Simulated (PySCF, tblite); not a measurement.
**C₂H₉BrGeSi₂: geometry, infrared bands and NMR shifts**

Aim: predict the infrared bands and NMR shifts of C₂H₉BrGeSi₂ (`[Br][GeH2][CH]1[SiH2]C[SiH2]1`).

Computed with tblite 0.8.0 and PySCF 2.14.0, with density-fitted response routines of our own, on a single molecule in the gas phase. Atoms are numbered from 0 throughout.

### Step 1. Starting geometry

15 atoms, charge 0, multiplicity 1; geometry from: force field or distance geometry start.

Bonds of the start (Å): Br0–Ge1 2.30, Ge1–C2 1.90, C2–Si3 1.87, Si3–C4 1.90, C4–Si5 1.87, Si5–C2 1.87, Ge1–H6 1.55, Ge1–H7 1.57, C2–H8 1.12, Si3–H9 1.47, Si3–H10 1.45, C4–H11 1.10, C4–H12 1.10, Si5–H13 1.45, Si5–H14 1.45.

### Step 2. Optimising the geometry with GFN2-xTB

The job: settings as JSON, then the geometry in Å.

```
{"job": {"kind": "relax", "xc": "GFN2-xTB", "basis": "xTB"}, "charge": 0, "multiplicity": 1}
Br     1.923500     1.783000     1.724300
Ge     2.063900     0.011200     0.259000
C      0.473600    -0.399200    -0.689600
Si    -0.760600     0.976600    -0.941500
C     -1.551600     0.398900     0.683600
Si    -0.879900    -1.292800     0.249500
H      3.217900     0.333100    -0.731300
H      2.520400    -1.255400     1.060300
H      0.676800    -0.901800    -1.669000
H     -1.575800     0.676800    -2.130500
H     -0.259200     2.327300    -0.819100
H     -2.648300     0.494200     0.672000
H     -1.028600     0.846400     1.547500
H     -0.453700    -1.987000     1.451900
H     -1.722900    -2.003400    -0.689100
```

Run with:

```console
$ OMP_NUM_THREADS=1 python probes_run.py task.json out
```

One launch serves the whole session: the jobs run in the order shown.

Log:

```text
step      E/eV     max force
  0    -498.81519    2.214
  1    -498.96330    0.740
  2    -499.04691    0.836
  3    -499.12901    0.749
  4    -499.17315    0.762
  5    -499.20458    0.409
  6    -499.22074    0.273
  7    -499.22985    0.271
  8    -499.24015    0.402
  9    -499.25182    0.376
 10    -499.26356    0.258
 11    -499.27145    0.216
 12    -499.27538    0.146
 13    -499.27826    0.139
 14    -499.28127    0.159
 15    -499.28387    0.147
 16    -499.28556    0.099
 17    -499.28662    0.075
 18    -499.28781    0.101
 19    -499.28978    0.137
 20    -499.29286    0.216
 21    -499.29674    0.239
 22    -499.30026    0.179
 23    -499.30285    0.116
 24    -499.30528    0.137
 25    -499.30843    0.168
 26    -499.31234    0.219
 27    -499.31638    0.209
 28    -499.31966    0.139
 29    -499.32159    0.092
 30    -499.32258    0.077
 31    -499.32331    0.064
 32    -499.32414    0.074
 33    -499.32542    0.097
 34    -499.32736    0.158
 35    -499.32974    0.173
 36    -499.33203    0.124
 37    -499.33412    0.148
 38    -499.33618    0.154
 39    -499.33817    0.114
 40    -499.33991    0.111
 41    -499.34140    0.126
 42    -499.34300    0.140
 43    -499.34487    0.152
 44    -499.34694    0.145
 45    -499.34885    0.133
 46    -499.35014    0.121
 47    -499.35107    0.110
 48    -499.35200    0.075
 49    -499.35277    0.065
 50    -499.35341    0.065
 51    -499.35395    0.071
 52    -499.35453    0.054
 53    -499.35527    0.071
 54    -499.35635    0.090
 55    -499.35771    0.120
 56    -499.35895    0.103
 57    -499.35981    0.064
 58    -499.36042    0.062
 59    -499.36102    0.074
 60    -499.36168    0.098
 61    -499.36217    0.079
 62    -499.36257    0.060
 63    -499.36282    0.048
 64    -499.36308    0.029
 65    -499.36324    0.038
 66    -499.36344    0.031
 67    -499.36358    0.031
 68    -499.36371    0.030
 69    -499.36383    0.036
 70    -499.36400    0.050
 71    -499.36421    0.049
 72    -499.36439    0.034
 73    -499.36450    0.019
 74    -499.36455    0.016
 75    -499.36460    0.017
 76    -499.36467    0.022
 77    -499.36479    0.029
 78    -499.36496    0.031
 79    -499.36507    0.021
 80    -499.36512    0.015
 81    -499.36515    0.015
 82    -499.36517    0.015
 83    -499.36522    0.018
 84    -499.36529    0.027
 85    -499.36539    0.029
 86    -499.36548    0.018
 87    -499.36553    0.014
 88    -499.36555    0.010
 89    -499.36557    0.009
```

The steps of the relaxation: (not every step is listed)

| step | energy from step 0 (eV) | largest force (eV/Å) |
| --- | --- | --- |
| 0 | 0.0000 | 2.2138 |
| 1 | -0.1481 | 0.7395 |
| 2 | -0.2317 | 0.8364 |
| 3 | -0.3138 | 0.7487 |
| 4 | -0.3580 | 0.7623 |
| 5 | -0.3894 | 0.4086 |
| 6 | -0.4056 | 0.2726 |
| 7 | -0.4147 | 0.2710 |
| 8 | -0.4250 | 0.4022 |
| 15 | -0.4687 | 0.1470 |
| 22 | -0.4851 | 0.1793 |
| 29 | -0.5064 | 0.0921 |
| 36 | -0.5168 | 0.1239 |
| 43 | -0.5297 | 0.1517 |
| 50 | -0.5382 | 0.0647 |
| 57 | -0.5446 | 0.0640 |
| 64 | -0.5479 | 0.0285 |
| 71 | -0.5490 | 0.0493 |
| 78 | -0.5498 | 0.0309 |
| 84 | -0.5501 | 0.0270 |
| 85 | -0.5502 | 0.0291 |
| 86 | -0.5503 | 0.0185 |
| 87 | -0.5503 | 0.0139 |
| 88 | -0.5504 | 0.0100 |
| 89 | -0.5504 | 0.0093 |

Distances of close pairs at the start and the end, largest changes first:

| bond | before (Å) | after (Å) | change (Å) |
| --- | --- | --- | --- |
| C2–Si3 | 1.865 | 1.930 | +0.065 |
| Ge1–C2 | 1.897 | 1.960 | +0.063 |
| C2–Si5 | 1.874 | 1.930 | +0.056 |
| C4–Si5 | 1.871 | 1.916 | +0.045 |
| Ge1–H7 | 1.567 | 1.524 | -0.043 |
| Ge1–H6 | 1.554 | 1.525 | -0.030 |
| C2–H8 | 1.119 | 1.090 | -0.030 |
| Br0–Ge1 | 2.303 | 2.279 | -0.025 |

The next job starts from the end point, and lists it.

### Step 3. Vibrational analysis with GFN2-xTB

The job: settings as JSON, then the geometry in Å.

```
{"job": {"kind": "ir", "xc": "GFN2-xTB", "basis": "xTB"}, "charge": 0, "multiplicity": 1}
Br     2.172013     1.118272     1.911042
Ge     2.210267    -0.148468     0.017024
C      0.392149    -0.428548    -0.659400
Si    -0.695808     1.151121    -0.876789
C     -1.885804     0.388174     0.417316
Si    -0.855672    -1.218927     0.582845
H      3.145557     0.615594    -0.913515
H      2.943196    -1.414450     0.444629
H      0.498005    -1.003713    -1.578861
H     -1.220572     1.251341    -2.240481
H     -0.065020     2.411337    -0.480905
H     -2.904976     0.244624     0.070507
H     -1.950189     0.960925     1.338943
H     -0.321018    -1.490868     1.918612
H     -1.466541    -2.428425     0.027121
```

Log:

```text
mode    cm-1     km/mol
  1      26.3      1.45
  2      32.3      1.13
  3      79.2      2.24
  4     124.1      0.54
  5     182.1      4.46
  6     288.4      8.31
  7     355.5      0.54
  8     388.2     33.82
  9     415.1     22.74
 10     428.6      4.21
 11     453.8     20.01
 12     493.5      0.38
 13     569.9      7.77
 14     577.7      3.01
 15     604.6     15.15
 16     633.1    140.92
 17     652.0      3.64
 18     695.1    762.50
 19     695.5     14.79
 20     712.4    170.02
 21     763.6     95.23
 22     772.5    330.94
 23     784.3    494.11
 24     796.6    169.70
 25     828.0     88.62
 26     924.5      0.57
 27     989.0     62.27
 28    1042.6     70.99
 29    1083.3     59.33
 30    1451.6      8.51
 31    1781.3    323.52
 32    1852.4    484.75
 33    2239.6     18.02
 34    2248.6   1083.30
 35    2256.2     97.60
 36    2259.0    302.27
 37    2944.1     36.12
 38    3010.2     30.58
 39    3020.4     13.23
```

Which atoms move in the most intense modes:

| cm⁻¹ | km/mol | atoms |
| --- | --- | --- |
| 695 | 762.5 | H6 28 %, H7 25 %, C2 11 % |
| 712 | 170.0 | C2 43 %, H8 14 %, Si5 11 %, Si3 10 % |
| 772 | 330.9 | H10 24 %, H9 24 %, H13 24 %, H14 23 % |
| 784 | 494.1 | C4 17 %, C2 17 %, Si5 13 %, Si3 13 % |
| 1781 | 323.5 | H6 52 %, H7 47 % |
| 1852 | 484.8 | H7 52 %, H6 46 % |
| 2249 | 1083.3 | H9 42 %, H13 19 %, H14 19 %, H10 15 % |
| 2259 | 302.3 | H10 63 %, H9 27 % |

### Step 4. Nuclear shieldings: PBE0/pcSseg-1

The job, as its differences from that of step 3:

```diff
@@ -1,2 +1,2 @@
-{"job": {"kind": "ir", "xc": "GFN2-xTB", "basis": "xTB"}, "charge": 0, "multiplicity": 1}
+{"job": {"kind": "nmr", "xc": "PBE0", "basis": "pcSseg-1"}, "charge": 0, "multiplicity": 1}
 Br     2.172013     1.118272     1.911042
```

With the program's defaults for keys left out, this is: GIAO PBE0/pcSseg-1 NMR shielding, non-relativistic, gas phase.

Log:

```text
coarse grid: 60184 points
cycle   1  E = -5310.2780557229  dE = -1.493e+00  |g| = 1.180e+00  |ddm| = 3.760e+00
cycle   2  E = -5310.2034433410  dE =  7.461e-02  |g| = 1.129e+00  |ddm| = 1.322e+00
cycle   3  E = -5310.3750418796  dE = -1.716e-01  |g| = 2.328e-01  |ddm| = 1.011e+00
cycle   4  E = -5310.3861660643  dE = -1.112e-02  |g| = 6.031e-02  |ddm| = 2.703e-01
cycle   5  E = -5310.3868750874  dE = -7.090e-04  |g| = 1.777e-02  |ddm| = 7.253e-02
cycle   6  E = -5310.3869415831  dE = -6.650e-05  |g| = 2.963e-03  |ddm| = 1.730e-02
cycle   7  E = -5310.3869432176  dE = -1.634e-06  |g| = 1.028e-03  |ddm| = 4.211e-03
final grid: 120728 points
cycle   8  E = -5310.3869903190  dE =  1.998e-07  |g| = 1.466e-03  |ddm| = 3.203e-03
cycle   9  E = -5310.3869897166  dE =  6.025e-07  |g| = 2.123e-03  |ddm| = 3.620e-03
cycle  10  E = -5310.3869908865  dE = -1.170e-06  |g| = 1.313e-04  |ddm| = 2.083e-03
cycle  11  E = -5310.3869908899  dE = -3.392e-09  |g| = 2.285e-05  |ddm| = 1.383e-04
cycle  12  E = -5310.3869908900  dE = -1.146e-10  |g| = 7.018e-06  |ddm| = 3.030e-05
converged SCF energy = -5310.3869908900

GIAO shielding tensors (ppm)
atom      isotropic    diamagn.    paramagn.     s11        s22        s33       span
  0 Br    2854.676    3125.019    -270.343   2715.739   2890.902   2957.386    241.647
  1 Ge    1364.522    2752.193   -1387.670   1228.588   1384.012   1480.967    252.379
  2 C      186.039     261.745     -75.706    174.807    184.404    198.907     24.100
  3 Si     379.281     880.419    -501.139    351.430    356.604    429.809     78.379
  4 C      191.595     258.473     -66.878    169.702    198.208    206.874     37.172
  5 Si     378.325     880.469    -502.144    349.778    355.948    429.248     79.470
  6 H       26.157      27.181      -1.023     18.475     21.558     38.440     19.965
  7 H       26.173      27.248      -1.076     18.569     21.570     38.378     19.809
  8 H       30.991      32.340      -1.349     24.911     28.987     39.076     14.165
  9 H       26.657      29.557      -2.900     23.335     24.208     32.428      9.093
 10 H       26.572      29.541      -2.969     22.554     26.635     30.527      7.972
 11 H       31.042      29.864       1.178     26.749     26.878     39.498     12.749
 12 H       30.895      31.030      -0.135     26.468     28.733     37.484     11.016
 13 H       26.606      29.578      -2.972     22.689     26.465     30.664      7.975
 14 H       26.648      29.582      -2.934     23.333     24.198     32.413      9.080
```

Wall time 97 s (1 thread of Arm Neoverse N1, shared host); peak memory 0.96 GiB.

The references, computed at this level on geometries of the same kind, shield at (ppm): 1H TMS 31.72, 13C TMS 186.9, 29Si TMS 349.2, 73Ge GeMe4 1331, 79Br HBr 2622. Their shielding less the atom's gives the shift. The references are single molecules in the gas phase. Atoms listed in one row are averaged.

| atoms | environment | σ (ppm) | δ (ppm) |
| --- | --- | --- | --- |
| C2 | sp3 CH bonded to Ge and 2 Si | 186.0 | 0.9 |
| C4 | sp3 CH2 bonded to 2 Si | 191.6 | -4.7 |
| H6, H7 | hydrogen on a germanium bonded to C, Br | 26.16 | 5.55 |
| H10, H13 | hydrogen on a silicon bonded to 2 C, in a 4-membered ring | 26.59 | 5.13 |
| H9, H14 | hydrogen on a silicon bonded to 2 C, in a 4-membered ring | 26.65 | 5.06 |
| H12 | hydrogen on an sp3 CH2 bonded to 2 Si | 30.90 | 0.82 |
| H8 | hydrogen on an sp3 CH bonded to Ge and 2 Si | 30.99 | 0.73 |
| H11 | hydrogen on an sp3 CH2 bonded to 2 Si | 31.04 | 0.68 |
| Br0 | bromine bonded to Ge | 2855 | -233 |
| Ge1 | germanium bonded to C, Br, 2 H | 1365 | -34 |
| Si3, Si5 | silicon bonded to 2 C, 2 H, in a 4-membered ring | 378.8 | -29.6 |

The run also stored atomic charges by several schemes (e):

| atoms | Mulliken | IAO | Hirshfeld | ESP fit |
| --- | --- | --- | --- | --- |
| Br0 | -0.37 | -0.28 | -0.14 | -0.17 |
| Ge1 | 0.54 | 0.62 | 0.32 | 0.12 |
| C2 | -1.07 | -0.90 | -0.28 | -0.39 |
| Si3, Si5 | 0.72 | 0.76 | 0.34 | 0.49 |
| C4 | -0.83 | -0.83 | -0.25 | -0.58 |

Mayer bond orders: Br0–Ge1 0.91, Ge1–C2 0.94, C2–Si3 0.83, Si3–C4 0.91, C4–Si5 0.91, Si5–C2 0.83.

Ring of atoms C2, Si3, C4, Si5: NICS(0) 0.6, NICS(1) -0.6, NICS(1)zz 4.5 ppm (means of both faces).

The fields below are evaluated on a grid from the run's orbitals.

Frontier orbitals at PBE0/pcSseg-1, with the share of their density that lies nearest to each atom:

| orbital | energy (eV) | lies on |
| --- | --- | --- |
| HOMO | -7.92 | Br0 45 %; C2 19 %; C4 7 % |
| LUMO | -0.42 | Si3, Si5 about 14 % each; 4 H atoms about 10 % each; C2, C4 about 6 % each |

ELF in a plane through or near 6 of the atoms.

Ten even steps from ' ' (0.00) to '@' (1.00):
```
                                                        
                                                        
                                                        
                        ..::::..                        
            ....        --++++==::::..                  
        **@@@@@@++      --****==--==--..                
      ++@@@@@@@@%%..    ::==..--::..--..                
      ##@@@@@@@@%%--....====  %%##..**--..              
      ==@@@@@@##::::--++##%%**....**%%==++##++::        
        ::--==::****::%%**####--==##**%%@@@@@@%%        
        ..----::##**::%%######--==##**%%@@@@@@%%        
      --%%@@@@##::::--++##%%++....####==**##**::        
      **@@@@@@@@@@==....++==..##%%..**--....            
      ==@@@@@@@@@@::    ::--..--::..--..                
      ..##@@@@@@##      --****----====..                
            ::::        ::====--::--::                  
                        ........                        
                                                        
                                                        
                                                        
```
The map spans 11.4 Å across and 9.8 Å up, centred on the molecule. Atoms in the plane (x, y in Å): Ge1 (-2.2, 0.0), Si3 (0.8, 1.4), Si5 (0.8, -1.4), H6 (-3.1, 1.2), H7 (-3.0, -1.3), H11 (2.9, 0.0).

On the surface of density 0.002 e/bohr³ the electrostatic potential runs from -0.67 V near Br0 to 1.26 V near H8.

### Step 5. Summary of results

| quantity | value |
| --- | --- |
| strongest single infrared mode (GFN2-xTB) | 2249 cm⁻¹, 1083 km/mol |
| zero-point energy (GFN2-xTB) | 56.4 kcal/mol |
| 13C shifts against TMS (PBE0/pcSseg-1) | 0.9, -4.7 ppm |
| 1H shifts against TMS (PBE0/pcSseg-1, means over atoms taken as alike) | 5.55, 5.13, 5.06, 0.82, 0.73, 0.68 ppm |
| 79Br shifts against HBr (PBE0/pcSseg-1) | -233 ppm |
| 73Ge shifts against GeMe4 (PBE0/pcSseg-1) | -34 ppm |
| 29Si shifts against TMS (PBE0/pcSseg-1, means over atoms taken as alike) | -29.6 ppm |
| surface potential, least and greatest | -0.67 V and 1.26 V |

What this shows: Relaxing lowered the energy by 0.550 eV in 89 steps; the close pair that moved most is C2–Si3, from 1.865 to 1.930 Å. No mode is imaginary among the 39: a minimum at this level. The strongest single mode, at 2249 cm⁻¹, is spread over several atoms, H9, H13, H14, H10 among them. Unscaled tight-binding wavenumbers are off by several per cent, some by more. Its intensities can rank the bands wrongly. At PBE0/pcSseg-1, counted by nearest atom on the grid, the HOMO lies on Br0 45 %; C2 19 %, the LUMO on Si3, Si5 about 14 % each; 4 H atoms about 10 % each. Spin-orbit coupling is left out, which matters for shieldings and couplings at and beside the heavy atoms.
